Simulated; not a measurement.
# SiC2N4: the cell at several levels of theory

Aim: relax SiC2N4 (beta-nitride host) with PBE and r2SCAN and see how far the functionals disagree on the cell. This is a trial cell built on a prototype, not taken from a measured structure, and it needn't be the compound's ground state.

The runs shown are made with an electronic-structure code. PAW datasets, plane waves, zero pressure. No spin polarisation. The prototype was imposed, so other structures may be more stable.

**1. Starting point**

This is the cell as the run starts from it, not yet at rest; its lengths are not the crystal's.

It is monoclinic, Pm (No. 6); a = 7.121 Å, b = 2.720 Å, c = 7.121 Å, β = 120.0° in the conventional setting, 8.53 Å³ an atom. Near C stand 4 N at 1.62–1.63 Å; near Si stand 4 N at 1.62–1.63 Å.

The structure in full:

```
C Si N
1.0
     7.12062    0.00000    0.00000
     0.00000    2.72032    0.00000
    -3.56031    0.00000    6.16664
C Si N
4 2 8
Cartesian
  1.2916 1.3602 5.0871
  0.1995 1.3602 2.5045
  -1.4911 1.3602 4.7416
  2.2687 0.0000 1.0795
  5.0514 0.0000 1.4250
  3.3608 0.0000 3.6621
  0.0000 1.3602 4.1111
  3.5603 0.0000 2.0555
  2.6042 1.3602 4.1307
  1.3191 0.0000 5.9767
  -2.2752 0.0000 4.3207
  5.8355 1.3602 1.8459
  0.9561 0.0000 2.0359
  2.2412 1.3602 0.1900
```

**2. PBE: cell and atoms**

Contents of input.yaml:

```yaml
crystal:
  lattice:
    - [7.12061888, 0.0, 0.0]
    - [0.0, 2.72032277, 0.0]
    - [-3.56030944, 0.0, 6.16663684]
  atoms:
    - { symbol: C, position: [0.59386372, 0.5, 0.82494615] }
    - { symbol: Si, position: [0.82494615, 0.0, 0.23108243] }
    - { symbol: Si, position: [0.76891757, 0.0, 0.59386372] }
    - { symbol: C, position: [0.23108243, 0.5, 0.40613628] }
    - { symbol: C, position: [0.17505385, 0.5, 0.76891757] }
    - { symbol: C, position: [0.40613628, 0.0, 0.17505385] }
    - { symbol: "N", position: [0.33333334, 0.5, 0.66666667] }
    - { symbol: "N", position: [0.66666666, 0.0, 0.33333333] }
    - { symbol: "N", position: [0.70065891, 0.5, 0.6698534] }
    - { symbol: "N", position: [0.6698534, 0.0, 0.96919449] }
    - { symbol: "N", position: [0.03080551, 0.0, 0.70065891] }
    - { symbol: "N", position: [0.96919449, 0.5, 0.29934109] }
    - { symbol: "N", position: [0.29934109, 0.0, 0.3301466] }
    - { symbol: "N", position: [0.3301466, 0.5, 0.03080551] }
kpoints:
  mp_grid: { grid: [4, 8, 4] }
hamiltonian:
  xc: pbe
scf:
  occupations: { method: fermi_dirac, width: 0.02 }
relax:
  f_tol: 0.005
  cell: {}
output:
  write_density: true
  write_potential: true
  elf: true
  volumetric_format: npy
```

Output:

```text
Engine: dft, x86_64-unknown-linux-gnu
Pseudopotentials: kind: paw
Pseudopotential: C, paw, valence charge 4, recommended cutoff 420 eV (normal), C.paw
Pseudopotential: Si, paw, valence charge 4, recommended cutoff 420 eV (normal), Si.paw
Pseudopotential: N, paw, valence charge 5, recommended cutoff 420 eV (normal), N.paw
Functional definition: PBE
  parameter kappa = 0.804
  parameter beta = 0.06672455060314922
  exchange = pbe_x(kappa = kappa, mu = beta*pi^2/3)
  correlation = pbe_c(beta = beta)
Crystal: 14 atoms, lattice volume = 119.450 Å³
Basis set: ecut = 420 eV, 2331 PW (Γ), exchange–correlation on 96×40×96 points (8 copies of the dense FFT grid, shifted against one another)
Bands: 46, of which v1, the nominal top of the filled ones, is band 32 counted from 1 (31 counted from 0)
Symmetry: 2 space group operations
Space group: Pm (ITA 6), of the structure as read, at distance tolerance 4.9e-5 Å
k-points: 50 of 128 (time reversal used)
Non-local potential: C, projectors of the file, l = 0: 2, l = 1: 2, l = 2: 1
Non-local potential: Si, projectors of the file, l = 0: 2, l = 1: 2, l = 2: 2
Non-local potential: N, projectors of the file, l = 0: 2, l = 1: 2, l = 2: 1
PAW form: soft (Blöchl's): semilocal exchange-correlation on the pseudo side does not see the compensation charge
PAW one-centre angular grid: C, 110 points (default); XC on 64 Gauss nodes
PAW one-centre angular grid: Si, 110 points (default); XC on 64 Gauss nodes
PAW one-centre angular grid: N, 110 points (default); XC on 64 Gauss nodes
Initial density: superposition of atomic densities (neutral atoms: chi_scale 0, normalization atom), corrected by the library's trained network
Initial wavefunctions: pseudopotential atomic-orbital guess
Functional: x = pbe(κ = 0.804, μ = 0.2195149727645171), c = pbe(β = 0.06672455060314922)
SCF iter   1: F=—  HF=-5339.206572 eV  |F-HF|=—  |Δ(HF+E_count)|=         —  Δρ=1.35e-2  dr2=2.24e-1  ethr=1.77e-3  ⟨swp⟩=6.5  Hψ=10525  notcnv=0  defer=48
preconditioner: auto → Resta (q_TF=auto, 2.459 Å⁻¹)  ε∞=4.7  [insulator: Δε(μ)=2.249 eV  Ē_g=14.139 eV  σ=0.020 eV  W_gap=1.00  n_scr=20 (ndim 8)  ℏωp=27.2 eV  f_vac=0.036  D(μ)=0.00/eV (n_scr^D=0)  ε∞_Penn≈4.7]
SCF iter   2: F=—  HF=-5339.159379 eV  |F-HF|=—  |Δ(HF+E_count)|=   4.72e-2  Δρ=6.04e-3  dr2=2.20e-2  ethr=3.50e-4  ⟨swp⟩=2.3  Hψ=3648  notcnv=0  defer=400
SCF iter   3: F=—  HF=-5339.155517 eV  |F-HF|=—  |Δ(HF+E_count)|=   3.86e-3  Δρ=2.77e-3  dr2=6.77e-3  ethr=3.43e-5  ⟨swp⟩=2.3  Hψ=3329  notcnv=0  defer=400
SCF iter   4: F=—  HF=-5339.154006 eV  |F-HF|=—  |Δ(HF+E_count)|=   1.51e-3  Δρ=4.09e-4  dr2=1.66e-4  ethr=1.06e-5  ⟨swp⟩=2.1  Hψ=3415  notcnv=0  defer=400
SCF iter   5: F=—  HF=-5339.154150 eV  |F-HF|=—  |Δ(HF+E_count)|=   1.44e-4  Δρ=1.92e-4  dr2=4.04e-5  ethr=2.60e-7  ⟨swp⟩=2.0  Hψ=3373  notcnv=0  defer=400
SCF iter   6: F=—  HF=-5339.154207 eV  |F-HF|=—  |Δ(HF+E_count)|=   5.68e-5  Δρ=6.56e-5  dr2=5.36e-6  ethr=6.31e-8  ⟨swp⟩=2.2  Hψ=3454  notcnv=0  defer=400
SCF iter   7: F=—  HF=-5339.154207 eV  |F-HF|=—  |Δ(HF+E_count)|=   1.74e-7  Δρ=1.75e-5  dr2=3.24e-7  ethr=8.37e-9  ⟨swp⟩=2.0  Hψ=3035  notcnv=0  defer=400
SCF iter   8: F=-5339.154207 eV  HF=-5339.154207 eV  |F-HF|=1.95e-8  |Δ(HF+E_count)|=   3.97e-7  Δρ=7.55e-6  dr2=7.63e-8  ethr=1.56e-10  ⟨swp⟩=9.8  Hψ=14990  notcnv=0
SCF 1 converged in 8 iterations: F = -5339.154207 eV  dr2 = 7.63e-8
relax step   1: F+E_penalty+E_count = -5339.15420697 eV  Δ(F+E_penalty+E_count) = +0.000e0 eV  max|allowed force component| = 6.938e0 eV/Å  Δτ_max = 0.0000 Å  P = -16.939 GPa  Ω = 119.450 Å³  (8 SCF iters, dr2 threshold 1.00e-7 eV, accepted)
[... from here on, the SCF cycles and remarks between the steps are left out ...]
relax step   2: F+E_penalty+E_count = -5342.41821490 eV  Δ(F+E_penalty+E_count) = -3.264e0 eV  max|allowed force component| = 3.848e0 eV/Å  Δτ_max = 0.1404 Å  P = -6.129 GPa  Ω = 110.695 Å³  energy of the carried Pulay correction = +4.810e-2 eV  (8 SCF iters, dr2 threshold 1.40e-6 eV, accepted)
relax step   3: F+E_penalty+E_count = -5343.35539702 eV  Δ(F+E_penalty+E_count) = -9.372e-1 eV  max|allowed force component| = 1.674e0 eV/Å  Δτ_max = 0.0948 Å  P = +8.008 GPa  Ω = 105.389 Å³  energy of the carried Pulay correction = +7.908e-2 eV  (7 SCF iters, dr2 threshold 1.40e-6 eV, accepted)
relax step   4: F+E_penalty+E_count = -5343.58732611 eV  Δ(F+E_penalty+E_count) = -2.319e-1 eV  max|allowed force component| = 8.278e-1 eV/Å  Δτ_max = 0.1916 Å  P = -1.871 GPa  Ω = 107.419 Å³  energy of the carried Pulay correction = +6.705e-2 eV  (7 SCF iters, dr2 threshold 1.40e-6 eV, accepted)
relax step   5: F+E_penalty+E_count = -5343.67299409 eV  Δ(F+E_penalty+E_count) = -8.567e-2 eV  max|allowed force component| = 3.296e-1 eV/Å  Δτ_max = 0.0847 Å  P = -0.050 GPa  Ω = 106.873 Å³  energy of the carried Pulay correction = +7.027e-2 eV  (7 SCF iters, dr2 threshold 1.40e-6 eV, accepted)
relax step   6: F+E_penalty+E_count = -5343.68156384 eV  Δ(F+E_penalty+E_count) = -8.570e-3 eV  max|allowed force component| = 1.980e-1 eV/Å  Δτ_max = 0.0345 Å  P = +0.259 GPa  Ω = 106.641 Å³  energy of the carried Pulay correction = +7.164e-2 eV  (6 SCF iters, dr2 threshold 1.40e-6 eV, accepted)
relax step   7: F+E_penalty+E_count = -5343.68523087 eV  Δ(F+E_penalty+E_count) = -3.667e-3 eV  max|allowed force component| = 3.717e-2 eV/Å  Δτ_max = 0.0146 Å  P = +0.176 GPa  Ω = 106.667 Å³  energy of the carried Pulay correction = +7.149e-2 eV  (5 SCF iters, dr2 threshold 1.40e-6 eV, accepted)
relax step   8: F+E_penalty+E_count = -5343.68529293 eV  Δ(F+E_penalty+E_count) = -6.206e-5 eV  max|allowed force component| = 1.608e-2 eV/Å  Δτ_max = 0.0049 Å  P = +0.042 GPa  Ω = 106.697 Å³  energy of the carried Pulay correction = +7.131e-2 eV  (5 SCF iters, dr2 threshold 1.18e-7 eV, accepted)
relax step   9: F+E_penalty+E_count = -5343.68516929 eV  Δ(F+E_penalty+E_count) = +1.236e-4 eV  max|allowed force component| = 7.971e-3 eV/Å  Δτ_max = 0.0011 Å  P = -0.019 GPa  Ω = 106.720 Å³  energy of the carried Pulay correction = +7.117e-2 eV  (5 SCF iters, dr2 threshold 2.20e-8 eV, accepted)
relax step  10: F+E_penalty+E_count = -5343.68519409 eV  Δ(F+E_penalty+E_count) = -2.481e-5 eV  max|allowed force component| = 1.681e-2 eV/Å  Δτ_max = 0.0014 Å  P = -0.001 GPa  Ω = 106.715 Å³  energy of the carried Pulay correction = +7.120e-2 eV  (5 SCF iters, dr2 threshold 3.97e-9 eV, rejected (line search))
relax step  11: F+E_penalty+E_count = -5343.68521709 eV  Δ(F+E_penalty+E_count) = -4.780e-5 eV  max|allowed force component| = 9.576e-4 eV/Å  Δτ_max = 0.0006 Å  P = -0.001 GPa  Ω = 106.713 Å³  energy of the carried Pulay correction = +7.121e-2 eV  (6 SCF iters, accepted)
relax step  12: F+E_penalty+E_count = -5343.64727898 eV  Δ(F+E_penalty+E_count) = +3.794e-2 eV  max|allowed force component| = 3.067e-3 eV/Å  Δτ_max = 0.0000 Å  P = -0.725 GPa  Ω = 106.713 Å³  stress off target by 7.64e-1 GPa  SCF on the basis re-selected at this cell (its energy is not comparable with the rows above)  (7 SCF iters)
relax step  13: F+E_penalty+E_count = -5343.64937731 eV  Δ(F+E_penalty+E_count) = -2.098e-3 eV  max|allowed force component| = 2.179e-2 eV/Å  Δτ_max = 0.0012 Å  P = +0.117 GPa  Ω = 106.428 Å³  energy of the carried Pulay correction = +1.552e-3 eV  (4 SCF iters, dr2 threshold 1.40e-6 eV, accepted)
relax step  14: F+E_penalty+E_count = -5343.64938139 eV  Δ(F+E_penalty+E_count) = -4.076e-6 eV  max|allowed force component| = 2.212e-2 eV/Å  Δτ_max = 0.0034 Å  P = +0.016 GPa  Ω = 106.439 Å³  energy of the carried Pulay correction = +1.494e-3 eV  (5 SCF iters, dr2 threshold 8.92e-8 eV, accepted)
relax step  15: F+E_penalty+E_count = -5343.64937997 eV  Δ(F+E_penalty+E_count) = +1.412e-6 eV  max|allowed force component| = 1.647e-2 eV/Å  Δτ_max = 0.0023 Å  P = -0.015 GPa  Ω = 106.439 Å³  energy of the carried Pulay correction = +1.494e-3 eV  (5 SCF iters, dr2 threshold 3.06e-8 eV, rejected (line search))
relax step  16: F+E_penalty+E_count = -5343.64937608 eV  Δ(F+E_penalty+E_count) = +5.305e-6 eV  max|allowed force component| = 1.097e-3 eV/Å  Δτ_max = 0.0009 Å  P = +0.000 GPa  Ω = 106.443 Å³  energy of the carried Pulay correction = +1.470e-3 eV  (7 SCF iters, accepted)
relax step  17: F+E_penalty+E_count = -5343.64753775 eV  Δ(F+E_penalty+E_count) = +1.838e-3 eV  max|allowed force component| = 1.075e-3 eV/Å  Δτ_max = 0.0000 Å  P = -0.016 GPa  Ω = 106.443 Å³  stress off target by 2.25e-2 GPa  SCF on the basis re-selected at this cell (its energy is not comparable with the rows above)  (5 SCF iters)
basis re-selected at this cell: Δ(F+E_penalty+E_count) = +1.838e-3 eV, ΔP = -0.016 GPa vs the last step (what re-selecting the basis moved, of the pressure what is left beyond the Pulay correction that the steps carried, after the strain that the cell walked since its last selection, with what the two solves' SCF thresholds leave and, on support functions, any second-order correction that the steps lacked; it is no measure of the basis error at this ecutwfc). This SCF's stress stands 2.25e-2 GPa from its target on what of the cell is left free (relax.cell.stress_tol is 5.00e-2 GPa) and its largest allowed force component is 1.07e-3 eV/Å (relax.f_tol is 5.00e-3 eV/Å): within both
SCF converged after 5 iterations
Free energy (F): -5343.647538 eV
Harris-Foulkes:  -5343.647538 eV  (|F-HF|=1.55e-11)
Internal energy: -5343.647538 eV  (E = F + TS)
E sigma→0 (E₀):  -5343.647538 eV
Fermi energy:    11.856214 eV
--- Per-component energies (eV) ---
  E_band       = 75.869465
  E_kinetic    = 1517.241574
  E_local      = -2226.227026  (includes V_loc(G=0)·N_el)
  E_nonlocal   = 517.397424
  E_hartree    = 700.087978
  E_xc         = -784.943806
  E_vxc        = -945.680667  (∫ρ·V_xc dr)
  E_paw        = -2443.391008  (= ΣΔE_a)
  E_vpaw       = -187.038589  (= ΣTr[D̂ρ^β])
  E_aug_tail   = 0.000856  (compensation charges beyond the density's cutoff)
  E_ewald      = -2623.813529
  E_smearing   = -0.000000  (= −TS)
  E_closure    = -0.000000  (closes the sum)
  Σ components = -5343.647538   (vs F -5343.647538, Δ=0.00e0)
--- Forces (eV/Å), atoms counted from 1 ---
  atom   1  C     -0.00036379     0.00000000    -0.00012486
  atom   2  Si    -0.00107482     0.00000000    -0.00016539
  atom   3  Si     0.00067566     0.00000000     0.00040122
  atom   4  C     -0.00008300    -0.00000000    -0.00012198
  atom   5  C     -0.00036233    -0.00000000     0.00004967
  atom   6  C      0.00102286     0.00000000     0.00018285
  atom   7  N      0.00042131    -0.00000000     0.00047962
  atom   8  N     -0.00064502     0.00000000     0.00004934
  atom   9  N     -0.00005233     0.00000000     0.00057757
  atom  10  N      0.00022361    -0.00000000    -0.00014013
  atom  11  N      0.00037353     0.00000000    -0.00037994
  atom  12  N      0.00044366    -0.00000000    -0.00045493
  atom  13  N     -0.00041518    -0.00000000     0.00013721
  atom  14  N     -0.00016336    -0.00000000    -0.00048967
  max |Σ_I F_I| component: 7.90e-7 eV/Å
--- Stress (GPa, compression-positive) ---
       -0.011186       0.000000      -0.001240
        0.000000      -0.022460       0.000000
       -0.001240       0.000000      -0.014684
  P = ⅓ Tr σ = -0.0161 GPa (-0.161 kbar)
--- Band table (eV; the first three rows and the last of 50) ---
  k-point 0: bands = ["-11.8820", "-10.1912", "-9.7501", "-9.1409", "-7.7672", "-7.5093", "-6.3523", "-5.3048", "-1.4770", "-0.8019", "-0.3390", "-0.3003", "0.2337", "1.9759", "2.5383", "2.9827", "3.7830", "4.0392", "4.1989", "4.6700", "4.9648", "5.0894", "5.8892", "7.5306", "7.7650", "8.6186", "8.7295", "9.0806", "9.3762", "10.0824", "10.1538", "10.5840", "13.1886", "13.5717", "13.8389", "14.2911", "15.2488", "15.9637", "16.4937", "16.5745", "16.5951", "17.1422", "17.7036", "18.7392", "18.9148", "19.4691"]
[... 3 lines left out ...]
--- Relaxed structure (15 steps of the walk, 13 accepted, 2 SCFs on fresh bases) ---
  F+E_penalty+E_count = -5343.64753775 eV   max|allowed force component| = 1.075e-3 eV/Å   (the final SCF, on the basis selected at the relaxed cell)
  cell:  # Å, volume = 106.4434 Å³
    - [6.967181006188614, 0.0, -0.007096045091569351]
    - [0.0, 2.59452307852242, 0.0]
    - [-3.4897358584092615, 0.0, 5.8920460431970865]
  atoms:
    - { symbol: C, position: [0.5688938398482337, 0.5000000000000001, 0.8096396126943047] }
    - { symbol: Si, position: [0.8275055568223145, 0.0, 0.22128739807756775] }
    - { symbol: Si, position: [0.7710148976167087, 0.0, 0.6079266077808857] }
    - { symbol: C, position: [0.24097470429432824, 0.5000000000000001, 0.40913025182783463] }
    - { symbol: C, position: [0.1948399699028083, 0.5000000000000001, 0.7770242991386705] }
    - { symbol: C, position: [0.3992815081481958, 0.0, 0.1755799733335494] }
    - { symbol: N, position: [0.3307258239415911, 0.5000000000000001, 0.6572307878561575] }
    - { symbol: N, position: [0.6448270620837304, 0.0, 0.31955421948746093] }
    - { symbol: N, position: [0.7013162533161661, 0.5000000000000001, 0.7074018323126561] }
    - { symbol: N, position: [0.6243962932309798, 0.0, 0.9436699009537441] }
    - { symbol: N, position: [0.05735711056293963, 0.0, 0.7035329029811591] }
    - { symbol: N, position: [1.0021636085282353, 0.5000000000000001, 0.2924101836811449] }
    - { symbol: N, position: [0.32048649774759674, 0.0, 0.3450968584050433] }
    - { symbol: N, position: [0.31621687395617293, 0.5000000000000001, 0.03051517146982404] }
```

Wall time 41 s (1 × NVIDIA H100 80GB HBM3 with 2 threads of AMD EPYC 7R13 (Zen 3), shared host); peak host memory 1.1 GiB.

Step by step:

| step | energy change (meV/atom) | largest force (eV/Å) | pressure (GPa) | volume (Å³/atom) |
| --- | --- | --- | --- | --- |
| 1 | 0.0 | 6.9378 | -16.94 | 8.532 |
| 2 | -233.1 | 3.8482 | -6.13 | 7.907 |
| 3 | -300.1 | 1.6744 | 8.01 | 7.528 |
| 4 | -316.7 | 0.8278 | -1.87 | 7.673 |
| 5 | -322.8 | 0.3296 | -0.05 | 7.634 |
| 6 | -323.4 | 0.1981 | 0.26 | 7.617 |
| 7 | -323.6 | 0.0372 | 0.18 | 7.619 |
| 8 | -323.6 | 0.0161 | 0.04 | 7.621 |
| 9 | -323.6 | 0.0080 | -0.02 | 7.623 |
| 10* | -323.6 | 0.0168 | 0.00 | 7.623 |
| 11 | -323.6 | 0.0010 | 0.00 | 7.622 |
| 12 | -320.9 | 0.0031 | -0.73 | 7.622 |
| 13 | -321.1 | 0.0218 | 0.12 | 7.602 |
| 14 | -321.1 | 0.0221 | 0.02 | 7.603 |
| 15* | -321.1 | 0.0165 | -0.02 | 7.603 |
| 16 | -321.1 | 0.0011 | 0.00 | 7.603 |
| 17 | -321.0 | 0.0011 | -0.02 | 7.603 |

A star marks a trial step that the optimiser took back.

Steps 12, 17 solve the same cell on a plane-wave basis chosen anew, so the energy can jump there without a move.

The table lists every geometry solved, with passes on a fresh basis, whose energies don't compare exactly with the rows above.

Edges and angles are those of the input's own cell, so that the axes keep their names.

|  | before | after | change |
| --- | --- | --- | --- |
| a (Å) | 7.121 | 6.967 | -2.15 % |
| b (Å) | 2.720 | 2.595 | -4.62 % |
| c (Å) | 7.121 | 6.848 | -3.83 % |
| α (°) | 90.000 | 90.000 | +0.00 % |
| β (°) | 120.000 | 120.696 | +0.58 % |
| γ (°) | 90.000 | 90.000 | +0.00 % |
| volume (Å³/atom) | 8.532 | 7.603 | -10.89 % |
| shortest distance (Å) | 1.619 | 1.415 | -12.63 % |
| space group | Pm | Pm | same |

Density in a lattice plane of the grid's cell (edges 6.97 and 6.85 Å, at 0.000 of the third edge), which holds Si and C and N.

Values in e/Å³, 12 rows by 12 columns:
```
0.03 0.07 0.13 0.12 0.08 0.10 0.85 3.56 2.95 0.37 0.06 0.03
0.24 0.72 0.63 0.19 0.07 0.13 0.64 1.22 0.44 0.12 0.11 0.10
1.76 3.51 1.18 0.17 0.10 0.13 0.19 0.18 0.16 0.29 0.26 0.42
3.42 3.16 0.44 0.12 0.16 0.11 0.07 0.11 0.33 0.27 0.22 1.05
1.22 0.47 0.10 0.12 0.13 0.09 0.09 0.16 0.27 0.10 0.32 0.76
0.18 0.08 0.06 0.12 0.30 0.46 0.23 0.19 0.52 0.67 0.32 0.23
0.15 0.10 0.11 0.59 2.45 1.83 0.31 0.51 2.06 1.25 0.29 0.16
0.31 0.14 0.31 2.56 3.52 1.36 0.56 2.27 3.64 1.45 0.37 0.28
0.28 0.11 0.43 1.80 1.78 1.48 1.68 2.54 2.14 0.73 0.10 0.31
0.10 0.06 0.18 0.45 1.35 1.58 0.91 0.49 0.46 0.31 0.19 0.26
0.02 0.02 0.07 0.32 1.03 0.64 0.16 0.29 0.97 1.03 0.35 0.09
0.01 0.02 0.06 0.20 0.26 0.12 0.25 1.95 3.55 1.13 0.15 0.03
```
Columns run along the first of these edges and rows up along the second, over one cell in 12 and 12 even steps from the bottom left corner. Atoms in the plane (fractional): Si at (0.83, 0.22), Si at (0.77, 0.61), C at (0.40, 0.18), N at (0.64, 0.32), N at (0.62, 0.94), N at (0.06, 0.70), N at (0.32, 0.35).

ELF in the same plane.

Values, 12 rows by 12 columns:
```
0.05 0.14 0.07 0.03 0.02 0.13 0.86 0.34 0.64 0.60 0.04 0.02
0.67 0.82 0.59 0.13 0.02 0.10 0.54 0.65 0.39 0.04 0.10 0.13
0.89 0.36 0.62 0.08 0.04 0.03 0.09 0.10 0.05 0.19 0.17 0.64
0.60 0.62 0.41 0.04 0.07 0.04 0.02 0.05 0.20 0.11 0.15 0.90
0.89 0.74 0.05 0.05 0.05 0.04 0.06 0.13 0.13 0.23 0.24 0.82
0.31 0.05 0.02 0.04 0.22 0.72 0.40 0.13 0.55 0.69 0.23 0.30
0.14 0.05 0.04 0.39 0.62 0.91 0.31 0.45 0.86 0.72 0.27 0.13
0.22 0.04 0.27 0.66 0.17 0.75 0.31 0.58 0.13 0.81 0.38 0.16
0.17 0.03 0.66 0.84 0.88 0.57 0.86 0.64 0.82 0.73 0.23 0.12
0.08 0.04 0.50 0.54 0.46 0.10 0.65 0.41 0.35 0.19 0.10 0.18
0.02 0.02 0.05 0.29 0.55 0.45 0.07 0.28 0.83 0.89 0.53 0.10
0.00 0.01 0.03 0.11 0.18 0.06 0.48 0.89 0.59 0.88 0.43 0.02
```
Columns run along the first of these edges and rows up along the second, over one cell in 12 and 12 even steps from the bottom left corner. Atoms in the plane (fractional): Si at (0.83, 0.22), Si at (0.77, 0.61), C at (0.40, 0.18), N at (0.64, 0.32), N at (0.62, 0.94), N at (0.06, 0.70), N at (0.32, 0.35).

Both are smooth fields of the valence electrons: close to the nuclei they are not physical.

Outside the cores ELF peaks at 0.92 beside N, off the lines to its neighbours, 0.7 Å from N; 0.92 on the N–Si line, 0.8 Å from N; 0.91 on the C–N line, 0.7 Å from C.

[end of part 1 of 2]
